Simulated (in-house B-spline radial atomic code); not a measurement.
# Yb⁹⁺: ionisation energy by several methods

Wanted: one ionisation energy, Yb⁹⁺ to configuration [Kr] 4d10 4f12 5s2, up the ladder of functionals.

The numbers are computed with in-house B-spline radial atomic code version 1 (non-relativistic, several functionals, spin-polarised, exact exchange averaged over the configuration; spherical all-electron atom at the radial basis limit), except any that are marked as measured or tabulated.

## (1) Starting point

```
element       : ytterbium (Z = 70)
charge        : +9
electrons     : 61
configuration : [Kr] 4d10 4f12 5s2 5p1
nucleus       : point
```

The outer shells:

[Kr] 4d10 4f12 5s2 5p1
```
[Kr] core
4d [↑↓][↑↓][↑↓][↑↓][↑↓]
4f [↑↓][↑↓][↑↓][↑↓][↑↓][↑ ][↑ ]
5s [↑↓]
5p [↑ ][  ][  ]
```

Where spins are not typed, each open shell is filled with up spins first.

## (2) B97-1, a global hybrid

Settings, as recorded:

```ini
Z = 70
electrons = 61.0
configuration = [Kr] 4d10 4f12 5s2 5p1
hamiltonian = nr
method = b97_1
spin_polarised = True
exact_exchange = averaged over the configuration
```

Run with:

```bash
$ python run_scf.py task.json out
```

One command runs all members of the session, one after another, from task.json.

From the run's result record (rounded, not every field):

```text
{
  "status": "converged",
  "scf [iteration, energy, orbital gradient]": [
    [1, -13288.3162194, 1.68],
    [2, -13318.9774231, 2.02],
    [3, -13369.49211, 0.347],
    [4, -13371.3036511, 0.119],
    [5, -13371.4071435, 0.0218],
    [6, -13371.4107105, 0.0016],
    [7, -13371.4107193, 0.00176],
    [8, -13371.4107687, 5.76e-05],
    [9, -13371.4107687, 3.26e-06],
    [10, -13371.4107687, 1.14e-07]
  ],
  "energy [hartree]": {"total": -13371.4107687, "kinetic": 13367.6424472, "nuclear": -31496.4228833, "coulomb": 5031.734848, "exact_exchange": -56.6296181, "xc": -217.73556251},
  "orbitals [hartree, bohr; first row names the columns]": [
    ["name", "occ", "eps", "<r>", "<r^2>", "<1/r>", "r_max", "density_at_nucleus", "spin_orbit_zeta"],
    ["1s up", 1.0, -2095.3851, 0.021652, 0.00062656, 69.454, 0.014362, 107520.0, "-"],
    ["1s down", 1.0, -2095.3806, 0.021652, 0.00062656, 69.454, 0.014362, 107520.0, "-"],
    ["2s up", 1.0, -345.61163, 0.091714, 0.0098616, 16.241, 0.078386, 11735.0, "-"],
    ["2s down", 1.0, -345.60637, 0.091712, 0.0098612, 16.241, 0.078386, 11735.0, "-"],
    ["2p up", 3.0, -330.49868, 0.077676, 0.0073116, 16.264, 0.060935, "-", 21.497],
    ["2p down", 3.0, -330.49269, 0.077675, 0.0073114, 16.264, 0.060936, "-", 21.497],
    ["3s up", 1.0, -82.076154, 0.23426, 0.062522, 6.2039, 0.21638, 2547.2, "-"],
    ["3s down", 1.0, -82.016593, 0.23417, 0.062475, 6.2066, 0.21633, 2549.5, "-"],
    ["3p up", 3.0, -75.16869, 0.22422, 0.058112, 6.1481, 0.20431, "-", 4.5041],
    ["3p down", 3.0, -75.111024, 0.22412, 0.058062, 6.1508, 0.20427, "-", 4.5083],
    ["3d up", 5.0, -62.345921, 0.19748, 0.045638, 6.0605, 0.16182, "-", 0.69974],
    ["3d down", 5.0, -62.299326, 0.19736, 0.045577, 6.0634, 0.16177, "-", 0.70052],
    ["4s up", 1.0, -20.407962, 0.5249, 0.31054, 2.6615, 0.4896, 605.84, "-"],
    ["4s down", 1.0, -20.313057, 0.52498, 0.31059, 2.6599, 0.48966, 604.67, "-"],
    ["4p up", 3.0, -17.583489, 0.53454, 0.32455, 2.567, 0.49217, "-", 1.0069],
    ["4p down", 3.0, -17.483721, 0.53464, 0.3246, 2.5653, 0.49226, "-", 1.0046],
    ["4d up", 5.0, -12.488999, 0.55668, 0.35842, 2.3677, 0.4921, "-", 0.13282],
    ["4d down", 5.0, -12.378782, 0.55673, 0.3584, 2.3661, 0.49222, "-", 0.13247],
    ["4f up", 7.0, -5.9533422, 0.63876, 0.49848, 1.9479, 0.46628, "-", 0.017301],
    ["4f down", 5.0, -5.861367, 0.63972, 0.50046, 1.9461, 0.46682, "-", 0.017275],
    ["5s up", 1.0, -6.6485795, 1.1711, 1.5251, 1.126, 1.0974, 122.48, "-"],
    ["5s down", 1.0, -6.5422466, 1.1773, 1.542, 1.1198, 1.0987, 120.95, "-"],
    ["5p up", 1.0, -5.7568718, 1.2486, 1.7383, 1.0488, 1.1624, "-", 0.18859]
  ],
  "sum_r [bohr^k]": {"-1": 449.9489, "1": 25.5718, "2": 17.94407},
  "density_at_nucleus [bohr^-3]": 245059.8,
  "spin_density_at_nucleus [bohr^-3]": -0.15652,
  "mass_velocity [hartree]": -2017.815,
  "darwin [hartree]": 1434.897,
  "radius_at_0.001 [bohr]": 2.418,
  "radius_enclosing_fraction [bohr]": {"0.5": 0.3418, "0.9": 0.8646, "0.99": 1.57},
  "slater [hartree]": {
    "F0(4f up,4f up)": 1.4338,
    "F2(4f up,4f up)": 0.69948,
    "F4(4f up,4f up)": 0.44247,
    "F6(4f up,4f up)": 0.31935,
    "F0(4f up,4f down)": 1.4329,
    "F2(4f up,4f down)": 0.69891,
    "F4(4f up,4f down)": 0.44209,
    "F6(4f up,4f down)": 0.31907,
    "F0(4f up,5p up)": 0.86991,
    "F2(4f up,5p up)": 0.28844,
    "G2(4f up,5p up)": 0.11953,
    "G4(4f up,5p up)": 0.10025,
    "F0(4f down,4f down)": 1.432,
    "F2(4f down,4f down)": 0.69834,
    "F4(4f down,4f down)": 0.4417,
    "F6(4f down,4f down)": 0.31878,
    "F0(4f down,5p up)": 0.86967,
    "F2(4f down,5p up)": 0.28856,
    "F0(5p up,5p up)": 0.71908,
    "F2(5p up,5p up)": 0.39451
  },
  "ionisation_energy [hartree]": 6.00030824
}
```

Run time: 0.5 s. Hardware: 1 thread, shared host.

The run also solves the next ion with the same method; the record keeps the difference, ionisation_energy. radius_at_0.001 is where the density falls to 0.001 electrons per bohr³.

Radial density 4πr²n(r) and radial functions P(r) = rR(r):

```
r (bohr)      4πr²n  4f down    5p up
 0.00181      7.830   0.0000   0.0023
 0.00272      15.57   0.0000   0.0051
 0.00411      29.28   0.0000   0.0112
 0.00619      49.72   0.0000   0.0235
 0.00932      73.25   0.0000   0.0476
  0.0140      88.50   0.0002   0.0907
  0.0212      85.80   0.0009   0.1593
  0.0319      82.16   0.0038   0.2381
  0.0481      106.7   0.0152   0.2698
  0.0724      121.7   0.0542   0.1463
   0.109      98.73   0.1668  -0.1682
   0.164      110.2   0.4212  -0.3909
   0.248      79.17   0.8324  -0.0515
   0.373      57.62   1.1986   0.5366
   0.563      57.42   1.2186   0.2748
   0.848      20.27   0.8647  -0.7168
    1.28      5.558   0.4016  -1.0425
    1.92     0.6346   0.1019  -0.4684
    2.90   0.007059   0.0088  -0.0596
    4.37  2.453e-06   0.0001  -0.0013
```

Clear maxima of the radial density (full grid of the record): 0.017, 0.072, 0.16, 0.46 bohr.

## (3) M06-2X, a global hybrid

Settings: those of step 2 with these lines changed.

```diff
@@ -4,3 +4,3 @@
 hamiltonian = nr
-method = b97_1
+method = m062x
 spin_polarised = True
```

From the record:

```text
{
  "status": "converged",
  "iterations": 9,
  "energy [hartree]": {"total": -13372.6945633, "kinetic": 13369.0724596, "nuclear": -31500.4258554, "coulomb": 5033.89068828, "exact_exchange": -145.652335795, "xc": -129.579519996},
  "orbitals [hartree, bohr; first row names the columns]": [
    ["name", "occ", "eps", "<r>"],
    ["1s up", 1.0, -2100.6185, 0.02166],
    ["1s down", 1.0, -2100.6124, 0.02166],
    ["2s up", 1.0, -347.47613, 0.091771],
    ["2s down", 1.0, -347.46915, 0.091769],
    ["2p up", 3.0, -332.50957, 0.077668],
    ["2p down", 3.0, -332.50283, 0.077667],
    ["3s up", 1.0, -82.927397, 0.23463],
    ["3s down", 1.0, -82.863271, 0.23455],
    ["3p up", 3.0, -76.034642, 0.22436],
    ["3p down", 3.0, -75.968092, 0.22426],
    ["3d up", 5.0, -63.108478, 0.19747],
    ["3d down", 5.0, -63.047698, 0.19732],
    ["4s up", 1.0, -20.777656, 0.52588],
    ["4s down", 1.0, -20.67583, 0.52559],
    ["4p up", 3.0, -17.959118, 0.53523],
    ["4p down", 3.0, -17.844213, 0.53485],
    ["4d up", 5.0, -12.826562, 0.55667],
    ["4d down", 5.0, -12.683447, 0.55592],
    ["4f up", 7.0, -6.1672612, 0.63572],
    ["4f down", 5.0, -6.0715171, 0.63568],
    ["5s up", 1.0, -6.7097252, 1.1756],
    ["5s down", 1.0, -6.5463586, 1.1901],
    ["5p up", 1.0, -5.832858, 1.2531]
  ],
  "sum_r [bohr^k]": {"-1": 450.0061, "1": 25.55386, "2": 17.92824},
  "ionisation_energy [hartree]": 5.96352049
}
```

Run time: 0.77 s. Hardware: 1 thread, shared host.

Meta-GGA runs start from a PBE run whose iterations are not counted.

## (4) ωB97X, a range-separated hybrid

Settings: those of step 3 with these lines changed.

```diff
@@ -4,3 +4,3 @@
 hamiltonian = nr
-method = m062x
+method = wb97x
 spin_polarised = True
```

From the record:

```text
{
  "status": "converged",
  "iterations": 10,
  "energy [hartree]": {"total": -13372.0156742, "kinetic": 13368.7431, "nuclear": -31497.6639256, "coulomb": 5031.61091844, "exact_exchange": -50.7914886781, "xc": -223.914278346},
  "orbitals [hartree, bohr; first row names the columns]": [
    ["name", "occ", "eps", "<r>"],
    ["1s up", 1.0, -2094.7228, 0.02165],
    ["1s down", 1.0, -2094.7186, 0.02165],
    ["2s up", 1.0, -345.35333, 0.091711],
    ["2s down", 1.0, -345.34872, 0.09171],
    ["2p up", 3.0, -330.27584, 0.07767],
    ["2p down", 3.0, -330.27044, 0.077669],
    ["3s up", 1.0, -82.018372, 0.23423],
    ["3s down", 1.0, -81.961657, 0.23414],
    ["3p up", 3.0, -75.130898, 0.22418],
    ["3p down", 3.0, -75.07671, 0.22409],
    ["3d up", 5.0, -62.337105, 0.19745],
    ["3d down", 5.0, -62.294428, 0.19733],
    ["4s up", 1.0, -20.464381, 0.5248],
    ["4s down", 1.0, -20.372154, 0.5249],
    ["4p up", 3.0, -17.648685, 0.53441],
    ["4p down", 3.0, -17.552678, 0.53454],
    ["4d up", 5.0, -12.567309, 0.55658],
    ["4d down", 5.0, -12.462354, 0.55673],
    ["4f up", 7.0, -6.050367, 0.63875],
    ["4f down", 5.0, -5.9608783, 0.64036],
    ["5s up", 1.0, -6.7559633, 1.1701],
    ["5s down", 1.0, -6.6618486, 1.1737],
    ["5p up", 1.0, -5.8630304, 1.2454]
  ],
  "sum_r [bohr^k]": {"-1": 449.9666, "1": 25.56524, "2": 17.92086},
  "ionisation_energy [hartree]": 5.9968434
}
```

Run time: 2.1 s. Hardware: 1 thread, shared host.

## (5) LC-ωPBE, a range-separated hybrid

Settings: those of step 4 with these lines changed.

```diff
@@ -4,3 +4,3 @@
 hamiltonian = nr
-method = wb97x
+method = lc_wpbe
 spin_polarised = True
```

From the record:

```text
{
  "status": "converged",
  "iterations": 10,
  "energy [hartree]": {"total": -13370.8194537, "kinetic": 13367.3086972, "nuclear": -31494.768997, "coulomb": 5030.15115901, "exact_exchange": -13.0146578563, "xc": -260.495655129},
  "orbitals [hartree, bohr; first row names the columns]": [
    ["name", "occ", "eps", "<r>"],
    ["1s up", 1.0, -2091.746, 0.02165],
    ["1s down", 1.0, -2091.7425, 0.02165],
    ["2s up", 1.0, -344.15196, 0.091721],
    ["2s down", 1.0, -344.14879, 0.09172],
    ["2p up", 3.0, -329.2057, 0.077663],
    ["2p down", 3.0, -329.20177, 0.077663],
    ["3s up", 1.0, -81.497016, 0.2343],
    ["3s down", 1.0, -81.44717, 0.23422],
    ["3p up", 3.0, -74.676255, 0.22421],
    ["3p down", 3.0, -74.63049, 0.22413],
    ["3d up", 5.0, -61.977139, 0.19744],
    ["3d down", 5.0, -61.944011, 0.19735],
    ["4s up", 1.0, -20.263442, 0.52502],
    ["4s down", 1.0, -20.183292, 0.52508],
    ["4p up", 3.0, -17.483639, 0.53448],
    ["4p down", 3.0, -17.403174, 0.53455],
    ["4d up", 5.0, -12.45989, 0.55681],
    ["4d down", 5.0, -12.375903, 0.55678],
    ["4f up", 7.0, -6.0266621, 0.64055],
    ["4f down", 5.0, -5.9411587, 0.64105],
    ["5s up", 1.0, -6.7827947, 1.1708],
    ["5s down", 1.0, -6.6846006, 1.1724],
    ["5p up", 1.0, -5.892897, 1.2483]
  ],
  "sum_r [bohr^k]": {"-1": 449.9253, "1": 25.5859, "2": 17.9685},
  "ionisation_energy [hartree]": 6.0163629
}
```

Run time: 1.6 s. Hardware: 1 thread, shared host.

## (6) CAM-B3LYP, a range-separated hybrid

Settings: those of step 5 with these lines changed.

```diff
@@ -4,3 +4,3 @@
 hamiltonian = nr
-method = lc_wpbe
+method = camb3lyp
 spin_polarised = True
```

From the record:

```text
{
  "status": "converged",
  "iterations": 10,
  "energy [hartree]": {"total": -13372.131122, "kinetic": 13368.9174574, "nuclear": -31497.1062541, "coulomb": 5030.95252119, "exact_exchange": -56.1916191827, "xc": -218.703227285},
  "orbitals [hartree, bohr; first row names the columns]": [
    ["name", "occ", "eps", "<r>"],
    ["1s up", 1.0, -2095.3874, 0.021651],
    ["1s down", 1.0, -2095.3829, 0.021651],
    ["2s up", 1.0, -345.56345, 0.09171],
    ["2s down", 1.0, -345.55888, 0.091708],
    ["2p up", 3.0, -330.49349, 0.077665],
    ["2p down", 3.0, -330.48809, 0.077664],
    ["3s up", 1.0, -82.085189, 0.23422],
    ["3s down", 1.0, -82.027738, 0.23414],
    ["3p up", 3.0, -75.191869, 0.22417],
    ["3p down", 3.0, -75.136162, 0.22409],
    ["3d up", 5.0, -62.373998, 0.19745],
    ["3d down", 5.0, -62.329075, 0.19733],
    ["4s up", 1.0, -20.469163, 0.52477],
    ["4s down", 1.0, -20.371259, 0.52489],
    ["4p up", 3.0, -17.648142, 0.5344],
    ["4p down", 3.0, -17.546253, 0.53454],
    ["4d up", 5.0, -12.554612, 0.55665],
    ["4d down", 5.0, -12.443737, 0.55677],
    ["4f up", 7.0, -6.0222881, 0.63947],
    ["4f down", 5.0, -5.930381, 0.64043],
    ["5s up", 1.0, -6.7305696, 1.1735],
    ["5s down", 1.0, -6.6224661, 1.1764],
    ["5p up", 1.0, -5.8411276, 1.2519]
  ],
  "sum_r [bohr^k]": {"-1": 449.9587, "1": 25.58362, "2": 17.97272},
  "ionisation_energy [hartree]": 6.01891272
}
```

Run time: 1.8 s. Hardware: 1 thread, shared host.

## (7) The ladder

| method | rung | total energy (hartree) | ΔSCF (eV) | −ε highest (eV) | ΔSCF less tabulated (eV) |
| --- | --- | --- | --- | --- | --- |
| B97-1 | global hybrid | -13371.4108 | 163.28 | 156.65 (5p up) | -18.72 |
| M06-2X | global hybrid | -13372.6946 | 162.28 | 158.72 (5p up) | -19.72 |
| ωB97X | range-separated hybrid | -13372.0157 | 163.18 | 159.54 (5p up) | -18.82 |
| LC-ωPBE | range-separated hybrid | -13370.8195 | 163.71 | 160.35 (5p up) | -18.29 |
| CAM-B3LYP | range-separated hybrid | -13372.1311 | 163.78 | 158.95 (5p up) | -18.22 |

Against the tabulated ionisation energy, 182 ± 9 eV (tabulated theoretical; NIST Atomic Spectra Database), the best here is CAM-B3LYP (-18.22 eV) and the worst M06-2X (-19.72 eV, or 11 %). All methods miss on the same side by much the same amount, which points to something that they share. These runs lack relativity altogether, which can outweigh the gaps between the methods, so the nearest may be so by luck. These runs leave out relativity, which matters at this nuclear charge. Open shells are averaged (over orientations, and over spins where the run is restricted), while tables refer to the lowest levels.

What each method cost (CPU seconds, one thread, shared host; runs marked * also made radial tables):

| method | CPU time | miss (eV) |
| --- | --- | --- |
| B97-1* | 0.5 s | -18.72 |
| M06-2X* | 0.77 s | -19.72 |
| LC-ωPBE | 1.6 s | -18.29 |
| CAM-B3LYP | 1.8 s | -18.22 |
| ωB97X | 2.1 s | -18.82 |
